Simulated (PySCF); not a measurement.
# C5H10Se: a tour of settings, part 2 of 3

PySCF 2.14.0. Atoms count from 0.

## (4) J couplings: BHandHLYP/STO-3G

What the job is given:

```
{"job": {"kind": "j", "xc": "BHandHLYP", "basis": "STO-3G", "scf": {"conv": 1e-06}}, "charge": 0, "multiplicity": 1}
Se     2.902889    -0.722293     0.557349
C      1.382333     0.534470     0.672384
C      0.238923     0.156558    -0.242371
C     -0.507257    -1.131438     0.148776
C     -1.766638    -0.310415     0.465703
C     -1.049114     0.968235     0.007032
H      3.174918    -0.470698    -0.840846
H      1.074984     0.498948     1.719486
H      1.766872     1.531671     0.448246
H      0.577826     0.174624    -1.280924
H     -0.628185    -1.839939    -0.667301
H     -0.069598    -1.651469     0.999595
H     -2.640843    -0.574444    -0.124809
H     -2.045915    -0.310694     1.517022
H     -1.466192     1.416073    -0.892123
H     -0.952603     1.739755     0.768853
```

Level: BHandHLYP/STO-3G indirect spin-spin coupling, non-relativistic, gas phase.

What it wrote:

```text
final grid: 122840 points
cycle   1  E = -2568.9597191124  dE = -2.329e+00  |g| = 4.215e-01  |ddm| = 4.837e+00
cycle   2  E = -2569.0466980542  dE = -8.698e-02  |g| = 1.696e-01  |ddm| = 1.237e+00
cycle   3  E = -2569.0575335432  dE = -1.084e-02  |g| = 4.700e-02  |ddm| = 3.515e-01
cycle   4  E = -2569.0582903260  dE = -7.568e-04  |g| = 8.811e-03  |ddm| = 7.903e-02
cycle   5  E = -2569.0583197965  dE = -2.947e-05  |g| = 9.689e-04  |ddm| = 1.671e-02
cycle   6  E = -2569.0583201540  dE = -3.575e-07  |g| = 3.017e-04  |ddm| = 2.000e-03
converged SCF energy = -2569.0583201540

Indirect spin-spin couplings (Hz)
  i      j    bonds     total        FC       PSO       DSO        SD
  1 C    2 C    1     29.736    30.437    -1.034     0.333         -
  1 C    3 C    2     -2.218    -2.221    -0.061     0.065         -
  1 C    4 C    3      1.087     1.088     0.005    -0.006         -
  1 C    5 C    2     -2.367    -2.384    -0.044     0.060         -
  1 C    6 H    2     -1.629    -1.658     0.133    -0.103         -
  1 C    7 H    1    118.933   117.988    -0.476     1.421         -
  1 C    8 H    1    119.419   118.530    -0.478     1.368         -
  1 C    9 H    2     -5.303    -5.359    -0.126     0.183         -
  1 C   10 H    3      2.372     2.538     0.046    -0.211         -
  1 C   11 H    3      3.558     3.241    -0.061     0.378         -
  1 C   12 H    4     -0.362    -0.145     0.082    -0.299         -
  1 C   14 H    3      2.707     2.846     0.054    -0.193         -
  1 C   15 H    3      3.242     2.915    -0.021     0.348         -
  2 C    3 C    1     29.135    28.546     0.309     0.280         -
  2 C    4 C    2     -6.870    -6.754    -0.184     0.069         -
  2 C    5 C    1     27.855    27.242     0.346     0.267         -
  2 C    6 H    3      0.909     0.689    -0.030     0.250         -
  2 C    7 H    2     -5.136    -5.183    -0.111     0.158         -
  2 C    8 H    2     -4.048    -4.079    -0.097     0.128         -
  2 C    9 H    1    118.649   117.668    -0.393     1.374         -
  2 C   10 H    2     -5.208    -5.342     0.138    -0.004         -
  2 C   11 H    2     -5.281    -5.494     0.164     0.049         -
  2 C   12 H    3      2.946     3.225     0.017    -0.296         -
  2 C   13 H    3      2.093     2.339     0.001    -0.247         -
  2 C   14 H    2     -5.132    -5.244     0.144    -0.032         -
  2 C   15 H    2     -5.084    -5.225     0.166    -0.026         -
  3 C    4 C    1     28.641    28.058     0.357     0.226         -
  3 C    5 C    2     -7.123    -6.991    -0.183     0.051         -
  3 C    6 H    4     -0.185    -0.102     0.003    -0.086         -
  3 C    7 H    3      1.376     1.184    -0.024     0.215         -
  3 C    8 H    3      5.319     5.578     0.087    -0.346         -
  3 C    9 H    2     -5.053    -5.156     0.125    -0.022         -
  3 C   10 H    1    116.119   115.431    -0.367     1.054         -
  3 C   11 H    1    116.081   115.327    -0.377     1.131         -
  3 C   12 H    2     -5.475    -5.467     0.146    -0.154         -
  3 C   13 H    2     -5.525    -5.534     0.143    -0.134         -
  3 C   14 H    3      2.063     2.361     0.007    -0.305         -
  3 C   15 H    3      2.572     2.904     0.011    -0.343         -
  4 C    5 C    1     28.669    28.108     0.342     0.219         -
  4 C    6 H    5     -0.167     0.028     0.044    -0.238         -
  4 C    7 H    4     -0.182    -0.279    -0.021     0.119         -
  4 C    8 H    4     -0.539    -0.344     0.064    -0.258         -
  4 C    9 H    3      2.587     2.883     0.015    -0.312         -
  4 C   10 H    2     -5.469    -5.465     0.150    -0.154         -
  4 C   11 H    2     -5.416    -5.440     0.143    -0.119         -
  4 C   12 H    1    116.102   115.494    -0.339     0.947         -
  4 C   13 H    1    116.036   115.415    -0.342     0.964         -
  4 C   14 H    2     -5.508    -5.481     0.146    -0.173         -
  4 C   15 H    2     -5.437    -5.416     0.141    -0.162         -
  5 C    6 H    4     -0.399    -0.291     0.037    -0.145         -
  5 C    7 H    3      1.380     1.215    -0.018     0.183         -
  5 C    8 H    3      1.495     1.407    -0.007     0.096         -
  5 C    9 H    2     -5.131    -5.209     0.134    -0.056         -
  5 C   10 H    3      2.063     2.362     0.010    -0.309         -
  5 C   11 H    3      2.645     2.957     0.012    -0.324         -
  5 C   12 H    2     -5.495    -5.464     0.144    -0.174         -
  5 C   13 H    2     -5.594    -5.578     0.140    -0.156         -
  5 C   14 H    1    115.458   114.837    -0.369     0.990         -
  5 C   15 H    1    115.994   115.353    -0.384     1.025         -
  6 H    7 H    3      5.791     9.258     0.334    -3.802         -
  6 H    8 H    3      2.308     1.869    -0.049     0.488         -
  6 H    9 H    4      2.489     0.081    -0.296     2.704         -
  6 H   11 H    5     -1.326    -0.020     0.019    -1.324         -
  6 H   12 H    6     -0.619     0.006     0.172    -0.797         -
  6 H   13 H    6     -1.012    -0.005     0.184    -1.190         -
  6 H   14 H    5     -0.235    -0.052     0.118    -0.301         -
  6 H   15 H    5     -0.671     0.015     0.168    -0.854         -
  7 H    8 H    2    -14.260   -13.653     0.434    -1.042         -
  7 H    9 H    3     10.901    12.686     0.484    -2.268         -
  7 H   10 H    4     -1.417    -0.421     0.313    -1.309         -
  7 H   11 H    4      1.295    -0.373    -0.356     2.025         -
  7 H   12 H    5     -0.717     0.107     0.285    -1.110         -
  7 H   13 H    5      0.890     0.036    -0.199     1.053         -
  7 H   14 H    4     -1.354    -0.375     0.316    -1.295         -
  7 H   15 H    4      1.006    -0.385    -0.334     1.725         -
  8 H    9 H    3      2.775     2.464    -0.019     0.330         -
  8 H   10 H    4     -0.729     0.500     0.364    -1.593         -
  8 H   11 H    4     -1.789    -0.701     0.303    -1.391         -
  8 H   12 H    5     -0.933     0.051     0.328    -1.311         -
  8 H   13 H    5     -0.545     0.080     0.204    -0.829         -
  8 H   14 H    4     -0.544    -0.313     0.087    -0.318         -
  8 H   15 H    4      0.762    -0.165    -0.212     1.139         -
  9 H   10 H    3      7.087     6.599    -0.177     0.665         -
  9 H   11 H    3      3.495     4.796     0.405    -1.706         -
  9 H   13 H    4     -2.298    -0.657     0.472    -2.114         -
  9 H   14 H    3      7.015     6.620    -0.172     0.566         -
  9 H   15 H    3      3.265     4.694     0.412    -1.842         -
 10 H   11 H    2    -15.183   -13.882     0.422    -1.723         -
 10 H   12 H    3      7.301     7.205    -0.123     0.219         -
 10 H   13 H    3      4.343     6.064     0.438    -2.158         -
 10 H   14 H    4     -0.365     0.338     0.144    -0.847         -
 10 H   15 H    4     -2.333    -0.611     0.473    -2.195         -
 11 H   12 H    3      3.430     4.986     0.404    -1.960         -
 11 H   13 H    3      7.580     7.318    -0.147     0.409         -
 11 H   14 H    4     -2.321    -0.650     0.472    -2.143         -
 12 H   13 H    2    -15.423   -13.700     0.479    -2.202         -
 12 H   14 H    3      7.254     7.214    -0.124     0.163         -
 12 H   15 H    3      3.227     4.898     0.405    -2.076         -
 13 H   14 H    3      4.319     6.106     0.440    -2.227         -
 13 H   15 H    3      7.365     7.252    -0.144     0.257         -
 14 H   15 H    2    -15.266   -13.650     0.439    -2.055         -
```

Run time: 2.7 s. Hardware: 1 thread of AMD EPYC 9R45, shared host; peak memory 0.69 GiB.

This basis has no tight s functions, so the Fermi-contact terms are rough.

A choice of the couplings up to four bonds, sorted by the number of bonds, with means over like pairs; isotopes 13C, 1H:

```
   pair  bonds  J (Hz)  Fermi contact (Hz)  dihedral (°)
  C1–H7      1   119.2               118.3             –
  C2–H9      1   118.6               117.7             –
 C4–H12      1   116.1               115.5             –
 C3–H11      1   116.0               115.3             –
 C4–H13      1   116.0               115.4             –
 C3–H10      1   115.8               115.1             –
  C1–C2      1    29.7                30.4             –
  C3–C4      1    28.7                28.1             –
  C2–C3      1    28.5                27.9             –
H12–H13      2   -15.4               -13.7             –
H10–H11      2   -15.2               -13.8             –
  H7–H8      2   -14.3               -13.7             –
  C3–C5      2    -7.1                -7.0             –
  C2–C4      2    -6.9                -6.8             –
 C3–H13      2    -5.6                -5.6             –
 C4–H10      2    -5.5                -5.5             –
 C3–H12      2    -5.5                -5.5             –
 C4–H11      2    -5.4                -5.4             –
H11–H13      3     7.5                 7.3             3
H10–H12      3     7.3                 7.2             3
 H9–H10      3     7.1                 6.6            -2
  H7–H9      3     6.8                 7.6             –
H10–H13      3     4.3                 6.1           129
  H6–H7      3     4.0                 5.6             –
 C1–H11      3     3.4                 3.1            -4
 H9–H11      3     3.4                 4.7           124
  C3–H8      3     3.3                 3.4             –
  H6–H9      4     2.5                 0.1             –
H10–H15      4    -2.3                -0.6             –
 H9–H13      4    -2.3                -0.7             –
 H7–H14      4    -1.0                 0.1             –
 H7–H11      4     1.0                -0.3             –
```

The spin-dipole term was not solved, so all couplings lack that part.

The response was solved for the nuclei of C, H alone, so couplings that need other nuclei can be missing.

## (5) J couplings: OLYP/ANO-RCC-VDZP

Settings changed since step 4:

```diff
@@ -1,2 +1,2 @@
-{"job": {"kind": "j", "xc": "BHandHLYP", "basis": "STO-3G", "scf": {"conv": 1e-06}}, "charge": 0, "multiplicity": 1}
+{"job": {"kind": "j", "xc": "OLYP", "basis": "ANO-RCC-VDZP"}, "charge": 0, "multiplicity": 1}
 Se     2.902889    -0.722293     0.557349
```

Level: OLYP/ANO-RCC-VDZP indirect spin-spin coupling, non-relativistic, gas phase.

ANO-RCC is contracted for a relativistic Hamiltonian, so without one its core functions misfit and properties at heavier nuclei are off.

What it wrote:

```text
coarse grid: 57952 points
cycle   1  E = -2580.0659813250  dE =  3.962e-01  |g| = 5.172e-01  |ddm| = 5.388e+00
cycle   2  E = -2579.9265608608  dE =  1.394e-01  |g| = 8.757e-01  |ddm| = 2.292e+00
cycle   3  E = -2580.1414740253  dE = -2.149e-01  |g| = 9.455e-02  |ddm| = 1.574e+00
cycle   4  E = -2580.1437866735  dE = -2.313e-03  |g| = 4.384e-02  |ddm| = 1.801e-01
cycle   5  E = -2580.1442723201  dE = -4.856e-04  |g| = 1.239e-02  |ddm| = 6.175e-02
cycle   6  E = -2580.1443089197  dE = -3.660e-05  |g| = 3.269e-03  |ddm| = 1.569e-02
cycle   7  E = -2580.1443113244  dE = -2.405e-06  |g| = 8.745e-04  |ddm| = 3.982e-03
final grid: 122840 points
cycle   8  E = -2580.1446129999  dE =  1.059e-07  |g| = 1.369e-03  |ddm| = 4.032e-03
cycle   9  E = -2580.1446121131  dE =  8.869e-07  |g| = 2.291e-03  |ddm| = 3.962e-03
cycle  10  E = -2580.1446134879  dE = -1.375e-06  |g| = 1.581e-04  |ddm| = 2.509e-03
cycle  11  E = -2580.1446134945  dE = -6.526e-09  |g| = 3.397e-05  |ddm| = 2.104e-04
cycle  12  E = -2580.1446134948  dE = -3.406e-10  |g| = 6.546e-06  |ddm| = 4.961e-05
converged SCF energy = -2580.1446134948

Indirect spin-spin couplings (Hz)
  i      j    bonds     total        FC       PSO       DSO        SD
  1 C    2 C    1     68.794    69.651    -1.187     0.329         -
  1 C    3 C    2     -2.329    -2.218    -0.176     0.065         -
  1 C    4 C    3      1.249     1.212     0.042    -0.005         -
  1 C    5 C    2     -1.139    -1.069    -0.131     0.061         -
  1 C    6 H    2     -1.813    -2.035     0.350    -0.127         -
  1 C    7 H    1    113.488   111.754     0.414     1.320         -
  1 C    8 H    1    110.082   108.327     0.500     1.255         -
  1 C    9 H    2     -2.929    -3.049    -0.051     0.171         -
  1 C   10 H    3      5.398     5.402     0.212    -0.215         -
  1 C   11 H    3     10.596    10.359    -0.138     0.375         -
  1 C   12 H    4      0.161     0.165     0.297    -0.301         -
  1 C   14 H    3      7.169     7.123     0.243    -0.196         -
  1 C   15 H    3     10.783    10.446    -0.012     0.350         -
  2 C    3 C    1     65.509    64.548     0.683     0.278         -
  2 C    4 C    2      0.708     0.804    -0.164     0.068         -
  2 C    5 C    1     61.819    60.818     0.735     0.265         -
  2 C    6 H    3      2.200     2.027    -0.068     0.241         -
  2 C    7 H    2     -4.011    -4.156     0.000     0.145         -
  2 C    8 H    2     -0.176    -0.269    -0.022     0.115         -
  2 C    9 H    1    109.586   107.773     0.540     1.273         -
  2 C   10 H    2     -3.403    -3.696     0.305    -0.013         -
  2 C   11 H    2     -4.838    -5.292     0.416     0.038         -
  2 C   12 H    3      4.611     4.757     0.156    -0.302         -
  2 C   13 H    3      2.446     2.585     0.114    -0.253         -
  2 C   14 H    2     -2.817    -3.104     0.329    -0.042         -
  2 C   15 H    2     -3.895    -4.303     0.445    -0.037         -
  3 C    4 C    1     68.979    67.864     0.891     0.224         -
  3 C    5 C    2      1.291     1.386    -0.146     0.051         -
  3 C    6 H    4     -0.226    -0.160     0.027    -0.092         -
  3 C    7 H    3      3.587     3.418    -0.043     0.213         -
  3 C    8 H    3      9.817     9.892     0.276    -0.351         -
  3 C    9 H    2     -2.325    -2.604     0.311    -0.032         -
  3 C   10 H    1     94.999    93.296     0.748     0.956         -
  3 C   11 H    1    101.852   100.178     0.638     1.036         -
  3 C   12 H    2     -3.352    -3.603     0.415    -0.164         -
  3 C   13 H    2     -3.468    -3.728     0.403    -0.143         -
  3 C   14 H    3      2.684     2.826     0.169    -0.310         -
  3 C   15 H    3      3.818     3.985     0.183    -0.349         -
  4 C    5 C    1     69.259    68.235     0.806     0.217         -
  4 C    7 H    4     -0.154    -0.258    -0.016     0.119         -
  4 C    8 H    4     -0.545    -0.527     0.243    -0.261         -
  4 C    9 H    3      3.760     3.881     0.196    -0.317         -
  4 C   10 H    2     -3.240    -3.485     0.410    -0.164         -
  4 C   11 H    2     -3.214    -3.486     0.402    -0.129         -
  4 C   12 H    1     95.831    94.171     0.810     0.850         -
  4 C   13 H    1     95.982    94.302     0.813     0.866         -
  4 C   14 H    2     -3.283    -3.506     0.405    -0.182         -
  4 C   15 H    2     -3.417    -3.655     0.408    -0.171         -
  5 C    6 H    4     -0.429    -0.388     0.107    -0.148         -
  5 C    7 H    3      2.893     2.747    -0.036     0.181         -
  5 C    8 H    3      2.843     2.747     0.004     0.092         -
  5 C    9 H    2     -1.907    -2.154     0.313    -0.066         -
  5 C   10 H    3      2.774     2.908     0.180    -0.315         -
  5 C   11 H    3      3.659     3.801     0.189    -0.330         -
  5 C   12 H    2     -3.343    -3.560     0.401    -0.183         -
  5 C   13 H    2     -3.678    -3.900     0.388    -0.166         -
  5 C   14 H    1     93.866    92.195     0.780     0.891         -
  5 C   15 H    1     99.028    97.368     0.732     0.928         -
  6 H    7 H    3     11.692    14.265     1.305    -3.878         -
  6 H    8 H    3      3.374     2.924     0.028     0.422         -
  6 H    9 H    4      1.635    -0.087    -0.979     2.701         -
  6 H   11 H    5     -0.857     0.248     0.256    -1.361         -
  6 H   13 H    6     -0.563     0.005     0.640    -1.207         -
  6 H   15 H    5     -0.337    -0.024     0.558    -0.872         -
  7 H    8 H    2    -17.252   -17.991     1.937    -1.198         -
  7 H    9 H    3     12.381    12.795     1.909    -2.323         -
  7 H   10 H    4     -0.460    -0.286     1.160    -1.335         -
  7 H   11 H    4      0.518    -0.499    -0.999     2.016         -
  7 H   13 H    5      0.670     0.169    -0.555     1.056         -
  7 H   14 H    4     -0.450    -0.304     1.172    -1.319         -
  7 H   15 H    4      0.449    -0.369    -0.906     1.724         -
  8 H    9 H    3      4.285     3.688     0.311     0.287         -
  8 H   10 H    4      0.810     1.147     1.279    -1.615         -
  8 H   11 H    4     -0.258     0.013     1.146    -1.417         -
  8 H   12 H    5     -0.290    -0.070     1.106    -1.326         -
  8 H   15 H    4      0.493    -0.134    -0.497     1.124         -
  9 H   10 H    3      9.711     9.168    -0.096     0.639         -
  9 H   11 H    3      4.786     5.004     1.536    -1.754         -
  9 H   12 H    4      0.520     0.686     0.821    -0.986         -
  9 H   13 H    4     -1.461    -0.948     1.632    -2.144         -
  9 H   14 H    3     10.002     9.551    -0.084     0.535         -
  9 H   15 H    3      4.516     4.849     1.558    -1.891         -
 10 H   11 H    2    -19.605   -19.663     1.935    -1.877         -
 10 H   12 H    3     11.330    11.043     0.099     0.188         -
 10 H   13 H    3      6.520     7.022     1.703    -2.205         -
 10 H   14 H    4      0.198     0.365     0.700    -0.867         -
 10 H   15 H    4     -1.606    -1.041     1.660    -2.225         -
 11 H   12 H    3      5.305     5.711     1.599    -2.006         -
 11 H   13 H    3     11.719    11.314     0.029     0.376         -
 11 H   14 H    4     -1.686    -1.165     1.653    -2.174         -
 11 H   15 H    4      1.116     1.284     0.894    -1.062         -
 12 H   13 H    2    -18.857   -18.594     2.101    -2.363         -
 12 H   14 H    3     11.093    10.859     0.100     0.134         -
 12 H   15 H    3      4.893     5.403     1.610    -2.120         -
 13 H   14 H    3      6.626     7.184     1.715    -2.273         -
 13 H   15 H    3     11.348    11.071     0.049     0.228         -
 14 H   15 H    2    -19.155   -18.954     2.014    -2.214         -
```

It took 46 s on 1 thread of AMD EPYC 9R45, shared host; peak memory 0.68 GiB.

This basis has no tight s functions, so the Fermi-contact terms are rough.

In short: J(C1,H7) 111.8 Hz, J(C2,H9) 109.6 Hz, J(C3,H11) 100.4 Hz (means over like pairs).

(Part 2 of 3 ends here.)
